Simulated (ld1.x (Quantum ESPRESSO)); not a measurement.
# A TM potential for Ga, from input to tests

Task: generate the file, and judge it by its errors in other configurations, its logarithmic derivatives, its ghosts and its cutoff.

The numbers are computed with ld1.x (Quantum ESPRESSO) 7.5 (PBE, scalar-relativistic, spin-unpolarised reference atom).

**1. Starting point**

Typed settings, in words:

| Property | Result |
| --- | --- |
| element | gallium (Ga, Z = 31) |
| type | norm-conserving Troullier–Martins (Kleinman–Bylander form) |
| frozen core | [Ar] 3d10 |
| valence charge | 3 |
| reference configuration | 4s2 4p0.5 (charge +0.5) |
| partial waves | 4s (bound): rc 2.00 bohr; 4p (bound): rc 2.10 bohr; 4d channel at -0.05 Ry: rc 1.65 bohr |
| local potential | the d channel |
| core correction | Bessel-smoothed model core, default radius (core density twice the valence density) |

An earlier all-electron run gives the scale for the radii.

All-electron outer shells of the reference configuration (PBE, scalar-relativistic, ld1.x):

```tsv
shell	level (eV)	outermost node (bohr)	outermost maximum (bohr)
3d	-22.99	–	0.53
4s	-12.43	0.81	1.87
4p	-5.62	0.87	2.41
4d	-0.71	1.22	6.97
```

**2. Generation**

Ga.in reads:

```
 &input
   title='Ga', zed=31., rel=1, dft='PBE', iswitch=3,
   config='[Ar] 3d10 4s2 4p0.5 4d-2',
   nld=3, rlderiv=2.30, eminld=-3.0, emaxld=5.0, deld=0.02
 /
 &inputp
   pseudotype=2, tm=.true., lloc=2,
   nlcc=.true., new_core_ps=.true.,
   file_pseudopw='Ga.UPF', file_wfcaegen='ae.wfc', file_wfcncgen='nc.wfc', file_beta='beta', file_chi='chi'
 /
3
4S  1  0   2.00   0.00  2.00  2.00  0.0
4P  2  1   0.50   0.00  2.10  2.10  0.0
4D  3  2  -2.00  -0.05  1.65  1.65  0.0
 &test
   configts(1)='4s2 4p0.5'
 /
```

Run with:

```console
$ ld1.x < Ga.in > Ga.out
```

Output in Ga.out (without the banner and most projector matrices):

```text
     Program LD1 v.7.5
     --------------------------- All-electron run ----------------------------

     Ga
     scalar relativistic calculation

     atomic number is 31.00
     dft =PBE   lsd =0 sic =0 latt =0  beta=0.20 tr2=1.0E-14
     Exchange-correlation= PBE
                           (   1   4   3   4   0   0   0)
     mesh =1205 r(mesh) = 101.09016 a.u. xmin = -7.00 dx = 0.01250
     1 Ry =  13.60569312 eV, c = 137.03599908

     n l     nl                  e(Ry)          e(Ha)          e(eV)
     1 0     1S 1( 2.00)      -752.1721      -376.0860    -10233.8225
     2 0     2S 1( 2.00)       -93.0609       -46.5305     -1266.1581
     2 1     2P 1( 6.00)       -81.0450       -40.5225     -1102.6729
     3 0     3S 1( 2.00)       -11.1691        -5.5845      -151.9629
     3 1     3P 1( 6.00)        -7.5482        -3.7741      -102.6979
     3 2     3D 1(10.00)        -1.6896        -0.8448       -22.9888
     4 0     4S 1( 2.00)        -0.9134        -0.4567       -12.4272
     4 1     4P 1( 0.50)        -0.4132        -0.2066        -5.6219

     final scf error:  5.8E-15 reached in  29 iterations

     Etot =   -3887.729917 Ry,   -1943.864958 Ha,  -52895.260192 eV

     Ekin =    3953.845768 Ry,    1976.922884 Ha,   53794.812178 eV
     Encl =   -9360.492638 Ry,   -4680.246319 Ha, -127355.990318 eV
     Eh   =    1669.688649 Ry,     834.844325 Ha,   22717.271373 eV
     Exc  =    -150.771696 Ry,     -75.385848 Ha,   -2051.353425 eV

     normalization and overlap integrals

     s(1S/1S) =  1.000000  <r> =   0.0486  <r2> =    0.0032  r(max) =   0.0319
     s(2S/2S) =  1.000000  <r> =   0.2178  <r2> =    0.0560  r(max) =   0.1833
     s(2P/2P) =  1.000000  <r> =   0.1907  <r2> =    0.0446  r(max) =   0.1464
     s(3S/3S) =  1.000000  <r> =   0.6518  <r2> =    0.4907  r(max) =   0.5647
     s(3P/3P) =  1.000000  <r> =   0.6792  <r2> =    0.5442  r(max) =   0.5647
     s(3D/3D) =  1.000000  <r> =   0.8094  <r2> =    0.8589  r(max) =   0.5305
     s(4S/4S) =  1.000000  <r> =   2.2812  <r2> =    6.0200  r(max) =   1.8748
     s(4P/4P) =  1.000000  <r> =   3.0942  <r2> =   11.3185  r(max) =   2.4073

     ------------------------ End of All-electron run ------------------------

     --------------------- Generating NC pseudopotential ---------------------

      Generating local pot.: lloc=2, matching radius rcloc =   1.6500

      Computing core charge for nlcc:

       r > 1.55 : true rho core
      Core charge pseudized with two Bessel functions
      Integrated core pseudo-charge :   7.48

      Wfc   4S  rcut= 1.996  Using Troullier-Martins method

      Wfc   4P  rcut= 2.098  Using Troullier-Martins method

     ------------------- End of pseudopotential generation -------------------

     [... the all-electron block is printed once more ...]


     Computing logarithmic derivative in   2.30431
     Computing logarithmic derivative in   2.30431
     Computing the partial wave expansion
     R is outside the sphere for l=    0 j= 0.00
     R is outside the sphere for l=    1 j= 0.00
       no projector for channel:   2

     ---------------------- Testing the pseudopotential ----------------------

     Ga
     scalar relativistic calculation

     atomic number is 31.00   valence charge is  3.00
     dft =PBE   lsd =0 sic =0 latt =0  beta=0.20 tr2=1.0E-14
     mesh =1205 r(mesh) = 101.09016 xmin = -7.00 dx = 0.01250

     n l     nl             e AE (Ry)        e PS (Ry)    De AE-PS (Ry)
     1 0     4S   1( 2.00)       -0.91338       -0.91339        0.00000
     2 1     4P   1( 0.50)       -0.41320       -0.41320       -0.00000

     eps = 1.5E-17  iter =  4

     Etot =   -3887.729917 Ry,   -1943.864958 Ha,  -52895.260192 eV
     Etotps =   -14.704140 Ry,      -7.352070 Ha,    -200.060014 eV

     Ekin =       1.268078 Ry,       0.634039 Ha,      17.253076 eV
     Encl =      -1.321065 Ry,      -0.660532 Ha,     -17.974002 eV
     Ehrt =       2.320620 Ry,       1.160310 Ha,      31.573649 eV
     Ecxc =     -12.112503 Ry,      -6.056252 Ha,    -164.799001 eV
     (Ecc =     -10.537562 Ry,      -5.268781 Ha,    -143.370841 eV)
     Epseu=      -4.859270 Ry,      -2.429635 Ha,     -66.113737 eV

     ---------------------- End of pseudopotential test ----------------------
```

Wall time 0.96 s (1 thread of Neoverse-V2, shared host). (Generation and the later configuration tests together.)

Partial waves on a coarse radial grid (AE all-electron, PS pseudo):

| r (bohr) | 4p AE | 4p PS |
| --- | --- | --- |
| 0.105 | 0.1353 | 0.0023 |
| 0.210 | 0.0384 | 0.0093 |
| 0.315 | -0.1210 | 0.0210 |
| 0.420 | -0.2130 | 0.0375 |
| 0.525 | -0.2256 | 0.0587 |
| 0.630 | -0.1827 | 0.0848 |
| 0.735 | -0.1093 | 0.1157 |
| 0.840 | -0.0230 | 0.1511 |
| 0.945 | 0.0656 | 0.1909 |
| 1.050 | 0.1504 | 0.2342 |
| 1.155 | 0.2284 | 0.2801 |
| 1.260 | 0.2983 | 0.3272 |
| 1.365 | 0.3596 | 0.3739 |
| 1.470 | 0.4125 | 0.4185 |
| 1.575 | 0.4574 | 0.4595 |
| 1.680 | 0.4950 | 0.4954 |
| 1.785 | 0.5257 | 0.5258 |
| 1.890 | 0.5503 | 0.5503 |
| 1.995 | 0.5692 | 0.5692 |
| 2.100 | 0.5831 | 0.5831 |
| 2.205 | 0.5925 | 0.5925 |
| 2.310 | 0.5978 | 0.5978 |
| 2.415 | 0.5996 | 0.5996 |
| 2.520 | 0.5982 | 0.5982 |
| 2.625 | 0.5942 | 0.5942 |
| 2.730 | 0.5877 | 0.5877 |

**3. Testing the new file in other configurations**

Ga.test.in reads:

```
 &input
   title='Ga', zed=31., rel=1, dft='PBE', iswitch=2,
   config='[Ar] 3d10 4s2 4p0.5 4d-2'
 /
 &test
   file_pseudo='Ga.UPF', nconf=8,
   configts(1)='4s2 4p0.5',
   configts(2)='4s2 4p1',
   configts(3)='4s2 4p0',
   configts(4)='4s1 4p0',
   configts(5)='4s1 4p1',
   configts(6)='4s0 4p3',
   configts(7)='4s1 4p2',
   configts(8)='4s2 4p1.3'
 /
```

Run with:

```console
$ ld1.x < Ga.test.in > Ga.test.out
```

Ga.test.out, the pseudopotential blocks:

```text
     ---------------------- Testing the pseudopotential ----------------------

     Ga
     scalar relativistic calculation

     atomic number is 31.00   valence charge is  3.00
     dft =PBE   lsd =0 sic =0 latt =0  beta=0.20 tr2=1.0E-14
     mesh =1205 r(mesh) = 101.09016 xmin = -7.00 dx = 0.01250

     n l     nl             e AE (Ry)        e PS (Ry)    De AE-PS (Ry)
     1 0     4S   1( 2.00)       -0.91338       -0.91339        0.00000
     2 1     4P   1( 0.50)       -0.41320       -0.41320       -0.00000

     eps = 3.6E-17  iter =  4

     Etot =   -3887.729917 Ry,   -1943.864958 Ha,  -52895.260192 eV
     Etotps =   -14.704140 Ry,      -7.352070 Ha,    -200.060014 eV

     Ekin =       1.268078 Ry,       0.634039 Ha,      17.253076 eV
     Encl =      -1.321065 Ry,      -0.660532 Ha,     -17.974001 eV
     Ehrt =       2.320620 Ry,       1.160310 Ha,      31.573649 eV
     Ecxc =     -12.112503 Ry,      -6.056252 Ha,    -164.799001 eV
     (Ecc =     -10.537562 Ry,      -5.268781 Ha,    -143.370841 eV)
     Epseu=      -4.859270 Ry,      -2.429635 Ha,     -66.113737 eV

     ---------------------- End of pseudopotential test ----------------------

     ---------------------- Testing the pseudopotential ----------------------

     Ga
     scalar relativistic calculation

     atomic number is 31.00   valence charge is  3.00
     dft =PBE   lsd =0 sic =0 latt =0  beta=0.20 tr2=1.0E-14
     mesh =1205 r(mesh) = 101.09016 xmin = -7.00 dx = 0.01250

     n l     nl             e AE (Ry)        e PS (Ry)    De AE-PS (Ry)
     1 0     4S   1( 2.00)       -0.65769       -0.65686       -0.00083
     2 1     4P   1( 1.00)       -0.18956       -0.18924       -0.00032

     eps = 4.4E-17  iter =  7

     Etot =   -3887.879138 Ry,   -1943.939569 Ha,  -52897.290452 eV
     Etotps =   -14.853263 Ry,      -7.426631 Ha,    -202.088937 eV
     dEtot_ae =      -0.149221 Ry
     dEtot_ps =      -0.149123 Ry,   Delta E=      -0.000098 Ry

     Ekin =       1.428491 Ry,       0.714245 Ha,      19.435609 eV
     Encl =      -2.151363 Ry,      -1.075682 Ha,     -29.270791 eV
     Ehrt =       3.049422 Ry,       1.524711 Ha,      41.489496 eV
     Ecxc =     -12.285159 Ry,      -6.142580 Ha,    -167.148108 eV
     (Ecc =     -10.537562 Ry,      -5.268781 Ha,    -143.370841 eV)
     Epseu=      -4.894653 Ry,      -2.447326 Ha,     -66.595143 eV

     ---------------------- End of pseudopotential test ----------------------

     ---------------------- Testing the pseudopotential ----------------------

     Ga
     scalar relativistic calculation

     atomic number is 31.00   valence charge is  3.00
     dft =PBE   lsd =0 sic =0 latt =0  beta=0.20 tr2=1.0E-14
     mesh =1205 r(mesh) = 101.09016 xmin = -7.00 dx = 0.01250

     n l     nl             e AE (Ry)        e PS (Ry)    De AE-PS (Ry)
     1 0     4S   1( 2.00)       -1.20034       -1.20272        0.00238
     2 1     4P   1( 0.00)       -0.66647       -0.66792        0.00144

     eps = 6.8E-15  iter =  4

     Etot =   -3887.461073 Ry,   -1943.730537 Ha,  -52891.602393 eV
     Etotps =   -14.434960 Ry,      -7.217480 Ha,    -196.397639 eV
     dEtot_ae =       0.268843 Ry
     dEtot_ps =       0.269180 Ry,   Delta E=      -0.000336 Ry

     Ekin =       1.024289 Ry,       0.512144 Ha,      13.936157 eV
     Encl =      -0.461997 Ry,      -0.230999 Ha,      -6.285791 eV
     Ehrt =       1.627334 Ry,       0.813667 Ha,      22.141006 eV
     Ecxc =     -11.908585 Ry,      -5.954293 Ha,    -162.024559 eV
     (Ecc =     -10.537562 Ry,      -5.268781 Ha,    -143.370841 eV)
     Epseu=      -4.716000 Ry,      -2.358000 Ha,     -64.164451 eV

     ---------------------- End of pseudopotential test ----------------------

     ---------------------- Testing the pseudopotential ----------------------

     Ga
     scalar relativistic calculation

     atomic number is 31.00   valence charge is  3.00
     dft =PBE   lsd =0 sic =0 latt =0  beta=0.20 tr2=1.0E-14
     mesh =1205 r(mesh) = 101.09016 xmin = -7.00 dx = 0.01250

     n l     nl             e AE (Ry)        e PS (Ry)    De AE-PS (Ry)
     1 0     4S   1( 1.00)       -1.91606       -1.93646        0.02040  !
     2 1     4P   1( 0.00)       -1.30377       -1.31723        0.01346  !

     eps = 1.7E-15  iter =  5

     Etot =   -3885.908206 Ry,   -1942.954103 Ha,  -52870.474558 eV
     Etotps =   -12.871624 Ry,      -6.435812 Ha,    -175.127372 eV
     dEtot_ae =       1.821710 Ry
     dEtot_ps =       1.832515 Ry,   Delta E=      -0.010805 Ry

     Ekin =       0.603201 Ry,       0.301600 Ha,       8.206963 eV
     Encl =       0.144979 Ry,       0.072489 Ha,       1.972535 eV
     Ehrt =       0.435881 Ry,       0.217940 Ha,       5.930461 eV
     Ecxc =     -11.253918 Ry,      -5.626959 Ha,    -153.117360 eV
     (Ecc =     -10.537562 Ry,      -5.268781 Ha,    -143.370841 eV)
     Epseu=      -2.801766 Ry,      -1.400883 Ha,     -38.119971 eV

     ---------------------- End of pseudopotential test ----------------------

     ---------------------- Testing the pseudopotential ----------------------

     Ga
     scalar relativistic calculation

     atomic number is 31.00   valence charge is  3.00
     dft =PBE   lsd =0 sic =0 latt =0  beta=0.20 tr2=1.0E-14
     mesh =1205 r(mesh) = 101.09016 xmin = -7.00 dx = 0.01250

     n l     nl             e AE (Ry)        e PS (Ry)    De AE-PS (Ry)
     1 0     4S   1( 1.00)       -1.28054       -1.28813        0.00760  !
     2 1     4P   1( 1.00)       -0.73071       -0.73442        0.00371

     eps = 2.3E-17  iter =  7

     Etot =   -3886.919219 Ry,   -1943.459609 Ha,  -52884.230082 eV
     Etotps =   -13.890674 Ry,      -6.945337 Ha,    -188.992246 eV
     dEtot_ae =       0.810698 Ry
     dEtot_ps =       0.813466 Ry,   Delta E=      -0.002768 Ry

     Ekin =       1.276178 Ry,       0.638089 Ha,      17.363280 eV
     Encl =      -1.264047 Ry,      -0.632024 Ha,     -17.198238 eV
     Ehrt =       1.459542 Ry,       0.729771 Ha,      19.858083 eV
     Ecxc =     -11.730943 Ry,      -5.865472 Ha,    -159.607612 eV
     (Ecc =     -10.537562 Ry,      -5.268781 Ha,    -143.370841 eV)
     Epseu=      -3.631403 Ry,      -1.815702 Ha,     -49.407759 eV

     ---------------------- End of pseudopotential test ----------------------

     ---------------------- Testing the pseudopotential ----------------------

     Ga
     scalar relativistic calculation

     atomic number is 31.00   valence charge is  3.00
     dft =PBE   lsd =0 sic =0 latt =0  beta=0.20 tr2=1.0E-14
     mesh =1205 r(mesh) = 101.09016 xmin = -7.00 dx = 0.01250

     n l     nl             e AE (Ry)        e PS (Ry)    De AE-PS (Ry)
     1 0     4S   1( 0.00)       -0.80735       -0.81411        0.00676  !
     2 1     4P   1( 3.00)       -0.29537       -0.29671        0.00134

     eps = 8.2E-15  iter =  9

     Etot =   -3886.896388 Ry,   -1943.448194 Ha,  -52883.919461 eV
     Etotps =   -13.865680 Ry,      -6.932840 Ha,    -188.652191 eV
     dEtot_ae =       0.833528 Ry
     dEtot_ps =       0.838460 Ry,   Delta E=      -0.004931 Ry

     Ekin =       1.911394 Ry,       0.955697 Ha,      26.005841 eV
     Encl =      -3.622971 Ry,      -1.811486 Ha,     -49.293034 eV
     Ehrt =       2.675915 Ry,       1.337957 Ha,      36.407674 eV
     Ecxc =     -11.971608 Ry,      -5.985804 Ha,    -162.882020 eV
     (Ecc =     -10.537562 Ry,      -5.268781 Ha,    -143.370841 eV)
     Epseu=      -2.858410 Ry,      -1.429205 Ha,     -38.890653 eV

     ---------------------- End of pseudopotential test ----------------------

     ---------------------- Testing the pseudopotential ----------------------

     Ga
     scalar relativistic calculation

     atomic number is 31.00   valence charge is  3.00
     dft =PBE   lsd =0 sic =0 latt =0  beta=0.20 tr2=1.0E-14
     mesh =1205 r(mesh) = 101.09016 xmin = -7.00 dx = 0.01250

     n l     nl             e AE (Ry)        e PS (Ry)    De AE-PS (Ry)
     1 0     4S   1( 1.00)       -0.73819       -0.74093        0.00274
     2 1     4P   1( 2.00)       -0.24611       -0.24651        0.00041

     eps = 2.6E-16  iter =  7

     Etot =   -3887.398627 Ry,   -1943.699314 Ha,  -52890.752772 eV
     Etotps =   -14.371818 Ry,      -7.185909 Ha,    -195.538547 eV
     dEtot_ae =       0.331289 Ry
     dEtot_ps =       0.332322 Ry,   Delta E=      -0.001032 Ry

     Ekin =       1.644989 Ry,       0.822494 Ha,      22.381212 eV
     Encl =      -2.830787 Ry,      -1.415394 Ha,     -38.514825 eV
     Ehrt =       2.832298 Ry,       1.416149 Ha,      38.535383 eV
     Ecxc =     -12.119823 Ry,      -6.059911 Ha,    -164.898589 eV
     (Ecc =     -10.537562 Ry,      -5.268781 Ha,    -143.370841 eV)
     Epseu=      -3.898495 Ry,      -1.949248 Ha,     -53.041727 eV

     ---------------------- End of pseudopotential test ----------------------

     ---------------------- Testing the pseudopotential ----------------------

     Ga
     scalar relativistic calculation

     atomic number is 31.00   valence charge is  3.00
     dft =PBE   lsd =0 sic =0 latt =0  beta=0.20 tr2=1.0E-14
     mesh =1205 r(mesh) = 101.09016 xmin = -7.00 dx = 0.01250

     n l     nl             e AE (Ry)        e PS (Ry)    De AE-PS (Ry)
     1 0     4S   1( 2.00)       -0.52577       -0.52492       -0.00084
     2 1     4P   1( 1.30)       -0.07511       -0.07491       -0.00020

     eps = 1.1E-15  iter =  7

     Etot =   -3887.918382 Ry,   -1943.959191 Ha,  -52897.824395 eV
     Etotps =   -14.892429 Ry,      -7.446214 Ha,    -202.621819 eV
     dEtot_ae =      -0.188465 Ry
     dEtot_ps =      -0.188289 Ry,   Delta E=      -0.000176 Ry

     Ekin =       1.483315 Ry,       0.741658 Ha,      20.181530 eV
     Encl =      -2.595125 Ry,      -1.297562 Ha,     -35.308468 eV
     Ehrt =       3.469510 Ry,       1.734755 Ha,      47.205084 eV
     Ecxc =     -12.367796 Ry,      -6.183898 Ha,    -168.272440 eV
     (Ecc =     -10.537562 Ry,      -5.268781 Ha,    -143.370841 eV)
     Epseu=      -4.882333 Ry,      -2.441167 Ha,     -66.427525 eV

     ---------------------- End of pseudopotential test ----------------------
```

The tests as a table, with energies relative to 4s2 4p0.5.

```tsv
valence configuration	charge	ΔE all-electron (eV)	error AE − PS (meV)
4s2 4p1	0	-2.030	-1.3
4s2 4p0	+1	3.658	-4.6
4s1 4p0	+2	24.786	-147
4s1 4p1	+1	11.030	-38
4s0 4p3	0	11.341	-67
4s1 4p2	0	4.507	-14
4s2 4p1.3	-0.3	-2.564	-2.4
```

**4. Scattering by logarithmic derivatives**

Taken from the files of the generation run. The phase is arctan(r·u′/u) with u = r·R, unwrapped, with energies in Ry. A pole is an energy at which the radial function vanishes at the test radius. The pseudo phase is shifted by a multiple of π to meet the all-electron one at the reference energy. Levels narrower than the energy grid can be missing from the poles. The last column is the largest difference on the grid between −1 and +1 Ry.

| channel | radius (bohr) | reference (Ry) | poles AE | poles PS | window around the reference with phases within 0.05 rad (Ry) | largest difference near zero (rad) |
| --- | --- | --- | --- | --- | --- | --- |
| s | 2.30 | -0.91 | 0.97 | 0.80, 1.87 | below 1.1 | 0.026 |
| p | 2.30 | -0.41 | 2.25 | 2.23 | the whole range | 0.002 |
| d | 2.30 | -0.05 | -1.62, 4.51 | 0.07 | -1.0 to 0.0 | 3.084 |

Phases (rad) along the scan:

| E (Ry) | d AE | d PS | p AE | p PS |
| --- | --- | --- | --- | --- |
| -3.00 | 1.309 | -1.811 | 1.269 | 1.268 |
| -2.52 | 1.273 | -1.828 | 1.228 | 1.228 |
| -2.04 | 1.173 | -1.849 | 1.169 | 1.168 |
| -1.56 | -1.663 | -1.875 | 1.072 | 1.071 |
| -1.08 | -1.849 | -1.909 | 0.888 | 0.887 |
| -0.60 | -1.926 | -1.953 | 0.456 | 0.456 |
| -0.12 | -2.017 | -2.019 | -0.428 | -0.428 |
| 0.36 | -2.163 | -5.238 | -1.055 | -1.056 |
| 0.84 | -2.452 | -5.383 | -1.312 | -1.314 |
| 1.32 | -3.087 | -5.627 | -1.440 | -1.442 |
| 1.80 | -3.868 | -6.057 | -1.518 | -1.520 |
| 2.28 | -4.272 | -6.638 | -1.574 | -1.575 |
| 2.76 | -4.460 | -7.092 | -1.619 | -1.620 |
| 3.24 | -4.566 | -7.353 | -1.659 | -1.661 |
| 3.72 | -4.634 | -7.503 | -1.700 | -1.701 |
| 4.20 | -4.685 | -7.597 | -1.746 | -1.746 |
| 4.68 | -4.726 | -7.661 | -1.804 | -1.801 |

**5. Cutoff and ghost test in a Bessel basis**

This step uses the generator's waves and projectors in a separate script. Basis: spherical Bessel functions vanishing at 20 bohr, q² up to the cutoff; potential fixed at the reference.

All-electron valence levels (Ry): 4s -0.9134, 4p -0.4132. The lowest levels of each channel (Ry) by cutoff; the last column sums, over occupied levels, occupation times the distance from the level at 400 Ry. A positive value is a state of the box, at any cutoff.

| cutoff (Ry) | s #1 | s #2 | p #1 | p #2 | d #1 | f #1 | Σ f·Δε (mRy) |
| --- | --- | --- | --- | --- | --- | --- | --- |
| 8 | -5.0201 | -0.8848 | -0.4091 | -0.0678 | -0.0486 | 0.0306 | 59.5 |
| 10 | -9.1458 | -0.9025 | -0.4104 | -0.0680 | -0.0490 | 0.0306 | 23.4 |
| 12 | -14.5082 | -0.9049 | -0.4116 | -0.0682 | -0.0493 | 0.0306 | 18.0 |
| 15 | -20.7035 | -0.9050 | -0.4128 | -0.0683 | -0.0495 | 0.0306 | 17.2 |
| 18 | -30.3834 | -0.9067 | -0.4131 | -0.0684 | -0.0495 | 0.0306 | 13.5 |
| 21 | -36.3420 | -0.9088 | -0.4133 | -0.0684 | -0.0495 | 0.0306 | 9.4 |
| 25 | -41.4968 | -0.9107 | -0.4133 | -0.0684 | -0.0495 | 0.0306 | 5.6 |
| 30 | -47.5048 | -0.9125 | -0.4134 | -0.0684 | -0.0496 | 0.0306 | 1.9 |
| 35 | -51.7065 | -0.9132 | -4.0046 | -0.4132 | -0.0496 | 0.0306 | 0.5 |
| 40 | -54.6555 | -0.9133 | -7.4550 | -0.4133 | -0.0497 | 0.0306 | 0.3 |
| 45 | -56.1711 | -0.9133 | -12.1031 | -0.4133 | -0.0497 | 0.0306 | 0.3 |
| 400 | -62.3098 | -0.9135 | -29.9779 | -0.4133 | -0.0500 | 0.0306 | 0.0 |

The sum stays within 10 mRy from 21 Ry and within 1 mRy from 35 Ry. The sum leaves out empty levels, which can need more. Ghost test: ghost states, bound below the all-electron valence or empty levels of the same l: s at -847.8 eV, p at -407.9 eV.

**6. Summary of results**

```
                                                quantity                             value
               cutoffs for 10 and 1 mRy, occupied levels                   21 Ry and 35 Ry
                                            bound ghosts  s at -847.77 eV, p at -407.87 eV
                            largest test error (AE − PS)             -147 meV, for 4s1 4p0
largest phase difference near zero energy, channels read                         3.084 rad
```

It has a bound ghost (s, p), a state that the atom doesn't have, and that rules the file out. By total energies transferability is poor: the largest error is 147 meV on 24.8 eV, for 4s1 4p0. By its cutoff, 21 Ry for the looser tolerance, it is soft on the atom at that tolerance. The slowest level is 4s: taken alone it needs 30 Ry to come within 1 mRy, against 15 Ry for 4p. Of the channels read, d scatters worst near zero energy, by up to 3.08 rad. A step near π is an extra or missing state, not a misfit of shape. The pseudo curves have poles with no partner nearby in the atom's: s at 1.87 Ry, d at 0.07 Ry. At positive energy that is a spurious or a displaced resonance. All of this concerns the isolated atom, not yet a solid.
